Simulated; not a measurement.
# TmPd: properties of a relaxed candidate

Aim: for this structure of TmPd, see whether it has a gap, which orbitals make up the states near it and how charge is shared, tighten the relaxation, compute its phonons and get its elastic tensor.

Method: DFT PBE, scalar-relativistic, plane waves, PAW; 4f electrons in the core of a trivalent norm-conserving potential.

1 further run of the same task is left out (it didn't finish). Runs told in other sessions of the task aren't counted.

## Step 1: The system as given

The structure is cubic, space group Pm-3m (No. 221). Conventional cell: a = 3.459 Å, b = 3.459 Å, c = 3.459 Å, α = 90.00°, β = 90.00°, γ = 90.00°. Tm (site symmetry m-3m) is surrounded by 8 Pd at 3.00 Å. Pd (site symmetry m-3m) has 8 Tm at 3.00 Å in its first shell of neighbours.

Structure file:

```cif
data_structure
_symmetry_space_group_name_H-M 'P 1'
_symmetry_Int_Tables_number 1
_cell_length_a 3.4587
_cell_length_b 3.4587
_cell_length_c 3.4587
_cell_angle_alpha 90.000
_cell_angle_beta 90.000
_cell_angle_gamma 90.000
_cell_volume 41.37
loop_
_atom_site_label
_atom_site_type_symbol
_atom_site_fract_x
_atom_site_fract_y
_atom_site_fract_z
_atom_site_occupancy
Tm1 Tm 0.50000 0.50000 0.50000 1
Pd1 Pd 0.00000 0.00000 0.00000 1
```

The cell was relaxed beforehand at this level, from a database cell with other species swapped in; it needn't be the stable form of this composition. At a tolerance of 0.05 Å it has space group Pm-3m (No. 221); it has 20.69 Å³/atom, an uncorrected energy of -0.96 eV/atom over the elements.

## Step 2: Electronic structure at the relaxed geometry

input.yaml

```yaml
crystal:
  lattice:
    - [3.4586522712, 0.0, 0.0]
    - [0.0, 3.4586522712, 0.0]
    - [0.0, 0.0, 3.4586522712]
  atoms:
    - { symbol: Tm, position: [0.5, 0.5, 0.5] }
    - { symbol: Pd, position: [0.0, 0.0, 0.0] }
basis:
  ecutwfc: 690
kpoints:
  mp_grid: { grid: [16, 16, 16] }
  band_path:
    path:
      - [[0.0, 0.0, 0.0], [0.0, 0.5, 0.0], [0.5, 0.5, 0.0], [0.0, 0.0, 0.0], [0.5, 0.5, 0.5], [0.0, 0.5, 0.0]]
      - [[0.5, 0.5, 0.5], [0.5, 0.5, 0.0]]
    npoints: 14
hamiltonian:
  xc: pbe
  pseudopotentials:
    kind: paw
    paw: { Tm: "pseudopotentials/pbe/nc/lanthanide_3plus/Tm.nc.paw" }
scf:
  occupations: { method: gaussian, width: 0.1 }
  n_extra_bands: 6
output:
  forces: true
  stress: true
  eigenvalues: true
  populations: true
  dos: { projected: true, de: 0.02, nscf_kmesh: { grid: [20, 20, 20] } }
  bader: true
```

On the command line:

```sh
dft run input.yaml --threads 1 --pin off --max-ram 2560MiB --backend cpu --events-out ev --progress --plain --runs-dir out
```

What it wrote:

```text
Error: output.bader: true with hamiltonian.pseudopotentials: <unaugmented record beside PAW files> — this reads the all-electron partial waves of every species, and a norm-conserving record has none; drop the request, or put every species on PAW files
```

Run time: 0.13 s. Hardware: 1 thread of Intel Xeon at 2.50GHz (Skylake/Cascade Lake), shared host; peak memory 0.08 GiB.

The program refused the input.

## Step 3: Bands, states and charges

Edit input.yaml of step 2 so:

```diff
@@ -12,7 +12,2 @@
   mp_grid: { grid: [16, 16, 16] }
-  band_path:
-    path:
-      - [[0.0, 0.0, 0.0], [0.0, 0.5, 0.0], [0.5, 0.5, 0.0], [0.0, 0.0, 0.0], [0.5, 0.5, 0.5], [0.0, 0.5, 0.0]]
-      - [[0.5, 0.5, 0.5], [0.5, 0.5, 0.0]]
-    npoints: 14
 hamiltonian:
@@ -31,2 +26,6 @@
   dos: { projected: true, de: 0.02, nscf_kmesh: { grid: [20, 20, 20] } }
-  bader: true
+  bader: false
+  write_density: true
+  write_potential: true
+  elf: true
+  volumetric_format: npy
```

On the command line:

```sh
dft run input.yaml --threads 1 --pin off --max-ram 2560MiB --backend cpu --events-out ev --progress --plain --runs-dir out
```

What it wrote:

```text
Warning: RAYON_NUM_THREADS=1 ignored (pool sized by the plan → 1); use --threads N
Tm: read from a norm-conserving record beside PAW files; such a site has no one-centre terms, and under a hybrid no exact exchange with its core (scaled_semilocal), whatever hamiltonian.pseudopotentials.frozen_core_exchange says
scf.n_extra_bands = 6 over 15 filled bands (N_el = 29.0): the run solves 21 bands
Engine: dft, x86_64-unknown-linux-gnu
Pseudopotentials: kind: paw
Pseudopotential: Tm, nc, valence charge 11, recommended cutoff 680.284656 eV (normal), <dir>
Pseudopotential: Pd, paw, valence charge 18, recommended cutoff 420 eV (normal), Pd.paw
Functional definition: PBE
  parameter kappa = 0.804
  parameter beta = 0.06672455060314922
  exchange = pbe_x(kappa = kappa, mu = beta*pi^2/3)
  correlation = pbe_c(beta = beta)
Crystal: 2 atoms, lattice volume = 41.373 Å³
Basis set: ecut = 690 eV, 1743 PW (Γ), exchange–correlation on 60×60×60 points (8 copies of the dense FFT grid, shifted against one another)
Bands: 21, of which v1, the nominal top of the filled ones, is band 15 counted from 1 (14 counted from 0)
Symmetry: 48 space group operations
Space group: Pm-3m (ITA 221), of the structure as read, at distance tolerance 3.5e-5 Å
k-points: 165 of 4096
Non-local potential: Tm, projectors of the file, l = 0: 2, l = 1: 2, l = 2: 2, l = 3: 1
Non-local potential: Pd, projectors of the file, l = 0: 2, l = 1: 2, l = 2: 2, l = 3: 1
PAW form: soft (Blöchl's): semilocal exchange-correlation on the pseudo side does not see the compensation charge
PAW one-centre angular grid: Pd, 590 points (default); XC on 64 Gauss nodes
Initial density: superposition of atomic densities (chi_scale 0.1, normalization cell, long waves kept (reshape's long-wave potential 0.00 eV rms))
Initial wavefunctions: pseudopotential atomic-orbital guess
Functional: x = pbe(κ = 0.804, μ = 0.2195149727645171), c = pbe(β = 0.06672455060314922)
SCF iter   1: F=—  HF=-8234.144870 eV  |F-HF|=—  |Δ(HF+E_count)|=         —  Δρ=4.18e-1  dr2=1.25e2  ethr=3.10e-3  ⟨swp⟩=5.0  Hψ=14948  notcnv=0
preconditioner: auto → Kerker (q_TF=auto, 2.571 Å⁻¹)  [metal: Δε(μ)=0.009 eV  Ē_g=5.865 eV  σ=0.100 eV  W_gap=0.05  n_scr=18 (ndim 8)  ℏωp=20.8 eV  f_vac=0.000  D(μ)=2.34/eV (n_scr^D=26)]
SCF iter   2: F=—  HF=-8224.266917 eV  |F-HF|=—  |Δ(HF+E_count)|=    9.88e0  Δρ=1.41e-1  dr2=1.33e1  ethr=3.10e-3  ⟨swp⟩=3.0  Hψ=9108  notcnv=0  defer=177
SCF iter   3: F=—  HF=-8222.836793 eV  |F-HF|=—  |Δ(HF+E_count)|=    1.43e0  Δρ=4.54e-2  dr2=1.40e0  ethr=3.10e-3  ⟨swp⟩=2.2  Hψ=6165  notcnv=0  defer=212
SCF iter   4: F=—  HF=-8222.638274 eV  |F-HF|=—  |Δ(HF+E_count)|=   1.99e-1  Δρ=7.18e-3  dr2=3.61e-2  ethr=3.10e-3  ⟨swp⟩=2.1  Hψ=5271  notcnv=0  defer=210
SCF iter   5: F=—  HF=-8222.634889 eV  |F-HF|=—  |Δ(HF+E_count)|=   3.38e-3  Δρ=1.96e-3  dr2=2.48e-3  ethr=1.25e-4  ⟨swp⟩=1.1  Hψ=3762  notcnv=0  defer=219
SCF iter   6: F=—  HF=-8222.634787 eV  |F-HF|=—  |Δ(HF+E_count)|=   1.02e-4  Δρ=5.61e-4  dr2=2.81e-4  ethr=8.54e-6  ⟨swp⟩=1.3  Hψ=3352  notcnv=0  defer=219
SCF iter   7: F=—  HF=-8222.634762 eV  |F-HF|=—  |Δ(HF+E_count)|=   2.54e-5  Δρ=3.11e-4  dr2=9.32e-5  ethr=9.69e-7  ⟨swp⟩=1.2  Hψ=3289  notcnv=0  defer=219
SCF iter   8: F=—  HF=-8222.634749 eV  |F-HF|=—  |Δ(HF+E_count)|=   1.31e-5  Δρ=1.25e-4  dr2=1.43e-5  ethr=3.21e-7  ⟨swp⟩=1.2  Hψ=3310  notcnv=0  defer=219
SCF iter   9: F=—  HF=-8222.634746 eV  |F-HF|=—  |Δ(HF+E_count)|=   2.53e-6  Δρ=2.83e-5  dr2=7.69e-7  ethr=4.93e-8  ⟨swp⟩=1.9  Hψ=3700  notcnv=0  defer=219
SCF iter  10: F=-8222.634746 eV  HF=-8222.634746 eV  |F-HF|=3.96e-9  |Δ(HF+E_count)|=   1.46e-7  Δρ=2.98e-6  dr2=5.72e-9  ethr=3.45e-10  ⟨swp⟩=14.2  Hψ=24399  notcnv=0
SCF 1 converged in 10 iterations: F = -8222.634746 eV  dr2 = 5.72e-9
NSCF: frozen V_eff on 286 k-points
SCF converged after 10 iterations
Free energy (F): -8222.634746 eV
Harris-Foulkes:  -8222.634746 eV  (|F-HF|=3.96e-9)
Internal energy: -8222.627713 eV  (E = F + TS)
E sigma→0 (E₀):  -8222.631230 eV
Entropy (-TS):   -0.007033 eV (-3.516 meV/atom)
Fermi energy:    15.009415 eV
--- Per-component energies (eV) ---
  E_band       = -336.429188
  E_kinetic    = 827.585677
  E_local      = -2834.867845  (includes V_loc(G=0)·N_el)
  E_nonlocal   = 197.626731
  E_hartree    = 1113.730191
  E_xc         = -487.036662
  E_vxc        = -424.040056  (∫ρ·V_xc dr)
  E_paw        = -3750.262908  (= ΣΔE_a)
  E_vpaw       = -330.190274  (= ΣTr[D̂ρ^β])
  E_aug_tail   = 0.000018  (compensation charges beyond the density's cutoff)
  E_ewald      = -3289.402914
  E_smearing   = -0.007033  (= −TS)
  E_closure    = -0.000000  (closes the sum)
  Σ components = -8222.634746   (vs F -8222.634746, Δ=0.00e0)
--- Forces (eV/Å), atoms counted from 1 ---
  atom   1  Tm     0.00000000    -0.00000000     0.00000000
  atom   2  Pd    -0.00000000    -0.00000000    -0.00000000
  max |Σ_I F_I| component: 1.87e-29 eV/Å
--- Stress (GPa, compression-positive) ---
        0.008212       0.000000       0.000000
        0.000000       0.008212       0.000000
        0.000000       0.000000       0.008212
  P = ⅓ Tr σ = 0.0082 GPa (0.082 kbar)
--- Band table (eV; the first three rows and the last of 165) ---
  k-point 0: bands = ["-69.7623", "-37.7110", "-35.4797", "-35.4797", "-35.4797", "-10.3919", "-10.3919", "-10.3919", "8.2154", "10.5891", "10.5891", "12.1671", "12.1671", "12.1671", "16.5458", "16.5458", "20.6074", "20.6074", "20.6074", "22.1038", "22.1038"]
  k-point 1: bands = ["-69.7623", "-37.7106", "-35.4800", "-35.4796", "-35.4796", "-10.4057", "-10.3910", "-10.3910", "8.2869", "10.6113", "10.6271", "12.1603", "12.1603", "12.1754", "16.5048", "16.5556", "20.2035", "20.2035", "20.5844", "21.8585", "22.5682"]
  k-point 2: bands = ["-69.7622", "-37.7094", "-35.4812", "-35.4795", "-35.4795", "-10.4452", "-10.3885", "-10.3885", "8.4977", "10.6763", "10.7357", "12.1414", "12.1414", "12.1993", "16.3863", "16.5590", "19.5138", "19.5138", "20.5192", "21.2961", "23.4401"]
  k-point 164: bands = ["-69.7605", "-37.6679", "-35.4921", "-35.4921", "-35.4921", "-10.6602", "-10.6602", "-10.6602", "11.4835", "11.4835", "11.4835", "12.9507", "12.9507", "13.7660", "13.7660", "13.7660", "19.0303", "21.8157", "21.8157", "22.6866", "22.6866"]
--- Löwdin populations: 2 sites ---
  site symbol       q [e]
     0     Tm     11.4173
     1     Pd     17.2543
  spilling = 0.011323 (of n_electrons = 29.000000)
```

Wall time 61 s (1 thread of Intel Xeon at 2.50GHz (Skylake/Cascade Lake), shared host); peak memory 0.6 GiB.

By site:

```
atom  Löwdin electrons
 Tm1             11.42
 Pd2             17.25
```

The Löwdin counts miss 0.33 of the 29 electrons, which the atomic orbitals do not span, so they are no charges.

States per cell in windows of 1 eV, from dos.tsv and pdos.tsv (zero at the Fermi level):

```
from  to  total  Tm 6s  Tm 5d  Pd 4d
  -6  -5   0.26   0.21   0.02   0.01
  -5  -4   2.07   0.36   0.38   1.26
  -4  -3   5.93   0.05   0.65   5.15
  -3  -2   2.86   0.16   0.28   2.36
  -2  -1   0.81   0.08   0.38   0.27
  -1   0   0.99   0.07   0.57   0.19
   0   1   1.42   0.08   0.97   0.19
   1   2   1.88   0.02   1.43   0.19
   2   3   1.69   0.08   1.38   0.09
   3   4   1.28   0.10   0.96   0.07
   4   5   2.03   0.10   1.56   0.13
   5   6   0.72   0.04   0.40   0.02
```

A further 16 or so states lie below the table's range.

Density in a lattice plane of the grid's cell (edges 3.46 and 3.46 Å, at 0.000 of the third edge), which holds Pd.

Values in e/Å³, 12 rows by 12 columns:
```
12.07  9.87  4.59  1.18  0.33  0.19  0.15  0.19  0.33  1.18  4.59  9.87
 6.29  4.59  1.79  0.62  0.25  0.17  0.14  0.17  0.25  0.62  1.79  4.59
 1.57  1.18  0.62  0.33  0.19  0.14  0.13  0.14  0.19  0.33  0.62  1.18
 0.37  0.33  0.25  0.19  0.15  0.12  0.11  0.12  0.15  0.19  0.25  0.33
 0.19  0.19  0.17  0.14  0.12  0.10  0.10  0.10  0.12  0.14  0.17  0.19
 0.15  0.15  0.14  0.13  0.11  0.10  0.09  0.10  0.11  0.13  0.14  0.15
 0.19  0.19  0.17  0.14  0.12  0.10  0.10  0.10  0.12  0.14  0.17  0.19
 0.37  0.33  0.25  0.19  0.15  0.12  0.11  0.12  0.15  0.19  0.25  0.33
 1.57  1.18  0.62  0.33  0.19  0.14  0.13  0.14  0.19  0.33  0.62  1.18
 6.29  4.59  1.79  0.62  0.25  0.17  0.14  0.17  0.25  0.62  1.79  4.59
12.07  9.87  4.59  1.18  0.33  0.19  0.15  0.19  0.33  1.18  4.59  9.87
13.97 12.07  6.29  1.57  0.37  0.19  0.15  0.19  0.37  1.57  6.29 12.07
```
Columns run along the first of these edges and rows up along the second, over one cell in 12 and 12 even steps from the bottom left corner. Atoms in the plane (fractional): Pd at (0.00, 0.00).

ELF in the same plane.

Ten even steps from ' ' (0.11) to '@' (0.53):
```
==++##@@@@%%**==::----==++==----::==**%%@@@@##++
##%%@@@@@@##++------====++====------++##@@@@@@%%
@@@@@@@@%%**==----====++++++====----==**%%@@@@@@
@@%%%%##**====--====++++++++++====--====**##%%%%
****++++==--====++++++++++++++++++====--==++++**
==--------====++++++==========++++++====--------
::::----====++++++==--::::::--==++++++====----::
------====++++++==--::......::--==++++++====----
======++++++++==--::..      ..::--==++++++++====
==++++++++++++==--..          ..--==++++++++++++
======++++++++==--::..      ..::--==++++++++====
------====++++++==--::......::--==++++++====----
::::----====++++++==--::::::--==++++++====----::
==--------====++++++==========++++++====--------
****++++==--====++++++++++++++++++====--==++++**
@@%%%%##**====--====++++++++++====--====**##%%%%
@@@@@@@@%%**==----====++++++====----==**%%@@@@@@
##%%@@@@@@##++------====++====------++##@@@@@@%%
==++##@@@@%%**==::----==++==----::==**%%@@@@##++
--==**%%@@%%**==::----======----::==**%%@@%%**==
```
Columns run along the first of these edges and rows up along the second, over one cell in 24 and 20 even steps from the bottom left corner. Atoms in the plane (fractional): Pd at (0.00, 0.00).

Both are smooth fields of the valence electrons: close to the nuclei they are not physical.

## Step 4: Relaxing to 0.001 eV/Å, on the response runs' mesh and smearing

Edit input.yaml of step 3 so:

```diff
@@ -18,4 +18,3 @@
 scf:
-  occupations: { method: gaussian, width: 0.1 }
-  n_extra_bands: 6
+  occupations: { method: fermi_dirac, width: 0.15 }
 output:
@@ -24,8 +23,6 @@
   eigenvalues: true
-  populations: true
-  dos: { projected: true, de: 0.02, nscf_kmesh: { grid: [20, 20, 20] } }
-  bader: false
-  write_density: true
-  write_potential: true
-  elf: true
-  volumetric_format: npy
+relax:
+  adjacent_minimum: "off"
+  f_tol: 0.001
+  max_steps: 60
+  cell: { stress_tol: 0.01 }
```

On the command line:

```sh
dft run input.yaml --threads 1 --pin off --max-ram 2560MiB --backend cpu --events-out ev --progress --plain --runs-dir out
```

What it wrote, shortened:

```text
Warning: RAYON_NUM_THREADS=1 ignored (pool sized by the plan → 1); use --threads N
Tm: read from a norm-conserving record beside PAW files; such a site has no one-centre terms, and under a hybrid no exact exchange with its core (scaled_semilocal), whatever hamiltonian.pseudopotentials.frozen_core_exchange says
[...]
[... 4 set-up lines as earlier in the session ...]
[...]
Crystal: 2 atoms, lattice volume = 41.373 Å³
Basis set: ecut = 690 eV, 1743 PW (Γ), exchange–correlation on 60×60×60 points (8 copies of the dense FFT grid, shifted against one another)
Bands: 19, of which v1, the nominal top of the filled ones, is band 15 counted from 1 (14 counted from 0)
[... 1 set-up line as earlier in the session ...]
[...]
--- Stress (GPa, compression-positive) ---
        0.002000       0.000000       0.000000
        0.000000       0.002000       0.000000
        0.000000       0.000000       0.002000
  P = ⅓ Tr σ = 0.0020 GPa (0.020 kbar)
--- Band table (eV; the first three rows and the last of 165) ---
  k-point 0: bands = ["-69.7805", "-37.7225", "-35.4981", "-35.4981", "-35.4981", "-10.4040", "-10.4040", "-10.4040", "8.2014", "10.5743", "10.5743", "12.1491", "12.1491", "12.1491", "16.5293", "16.5293", "20.5894", "20.5894", "20.5894"]
[...]
--- Relaxed structure (3 steps of the walk, 2 accepted, 1 SCFs on fresh bases) ---
  F+E_penalty+E_count = -8222.67630669 eV   max|allowed force component| = 3.155e-30 eV/Å   (the final SCF, on the basis selected at the relaxed cell)
  cell:  # Å, volume = 41.4139 Å³
    - [3.459782444922175, 8.024708101613482e-36, 0.0]
    - [8.024708101613482e-36, 3.459782444922175, 0.0]
    - [0.0, 0.0, 3.459782444922175]
  atoms:
    - { symbol: Tm, position: [0.5, 0.5, 0.5] }
    - { symbol: Pd, position: [-2.3212141095281233e-47, -2.110194645025567e-48, -1.0550973225127835e-48] }
```

Run time: 1.8 min. Hardware: 1 thread of Intel Xeon at 2.50GHz (Skylake/Cascade Lake), shared host; peak memory 0.51 GiB.

Step by step:

```csv
step,E - E(step 1) (eV/cell),largest force component (eV/Å),pressure (GPa),volume (Å³)
1,0.0000,0.0000,0.10,41.37
2,0.0001,0.0000,-0.12,41.46
3,0.0001,0.0000,0.00,41.41
4,0.0000,0.0000,0.00,41.41
```

Step 1 is the start. Step 4 repeats the geometry before it on a plane-wave basis chosen anew for that cell, so its energy need not be comparable with the rows above. Step 2 was tried and not accepted.

|  | before | after | change |
| --- | --- | --- | --- |
| a (Å) | 3.459 | 3.460 | 0.0 % |
| b (Å) | 3.459 | 3.460 | 0.0 % |
| c (Å) | 3.459 | 3.460 | 0.0 % |
| volume (Å³/atom) | 20.69 | 20.71 | +0.1 % |
| shortest distance (Å) | 2.995 | 2.996 | 0.0 % |
| space group (0.01 Å) | Pm-3m | Pm-3m | same |

The run keeps the 48 symmetry operations of the start, so it could not have lowered the symmetry.

## Step 5: A further run, with the input changed

input.yaml

```yaml
crystal:
  lattice:
    - [3.4597824449, 0.0, 0.0]
    - [0.0, 3.4597824449, 0.0]
    - [0.0, 0.0, 3.4597824449]
  atoms:
    - { symbol: Tm, position: [0.5, 0.5, 0.5] }
    - { symbol: Pd, position: [0.0, 0.0, 0.0] }
basis:
  ecutwfc: 690
kpoints:
  mp_grid: { grid: [16, 16, 16] }
hamiltonian:
  xc: pbe96
  pseudopotentials:
    kind: paw
    paw: { Tm: "pseudopotentials/pbe/nc/lanthanide_3plus/Tm.nc.paw" }
scf:
  occupations: { method: fermi_dirac, width: 0.15 }
  max_iter: 100
output:
  forces: true
  eigenvalues: true
  stress: true
```

On the command line:

```sh
dft run input.yaml --threads 1 --pin off --max-ram 2560MiB --backend cpu --events-out ev --progress --plain --runs-dir out
```

What it wrote:

```text
Error: YAML parse error: error: line 14 column 7: hamiltonian.xc: unknown variant `pbe96`, expected one of `lda`, `lda-pw`, `pw92`, `pbe`, `pbesol`, `rpbe`, `revpbe`, `blyp`, `pbe0`, `revpbe0`, `b3lyp`, `b3lyp5`, `hse06`, `wpbeh`, `hiss`, `lc_wpbe`, `cam_b3lyp`, `hf`, `r2scan`, `r2scanh`, `r2scan0`, `r2scan50`
  --> <input>:14:7
   |
12 |   mp_grid: { grid: [16, 16, 16] }
13 | hamiltonian:
14 |   xc: pbe96
   |       ^ hamiltonian.xc: unknown variant `pbe96`, expected one of `lda`, `lda-pw`, `pw92`, `pbe`, `pbesol`, `rpbe`, `revpbe`, `blyp`, `pbe0`, `revpbe0`, `b3lyp`, `b3lyp5`, `hse06`, `wpbeh`, `hiss`, `lc_wpbe`, `cam_b3lyp`, `hf`, `r2scan`, `r2scanh`, `r2scan0`, `r2scan50`
15 |   pseudopotentials:
16 |     kind: paw
   |
```

It took 0.07 s on 1 thread of Intel Xeon at 2.50GHz (Skylake/Cascade Lake), shared host; peak memory 0.026 GiB.

## Step 6: What went wrong

The run ended at the input check. Its message: «line 14 column 7: hamiltonian.xc: unknown variant `pbe96`, expected one of `lda`, `lda-pw`, `pw92`, `pbe`, `pbesol`, `rpbe`, `revpbe`, `blyp`, ...»

In the input, hamiltonian.xc is pbe96. The functional or method isn't one that the program knows by that name.

Remedy: set hamiltonian.xc to pbe. Any name on the list would pass the check; a listed functional of a like name need not be the same functional.

(Part 1 of 2 ends here.)
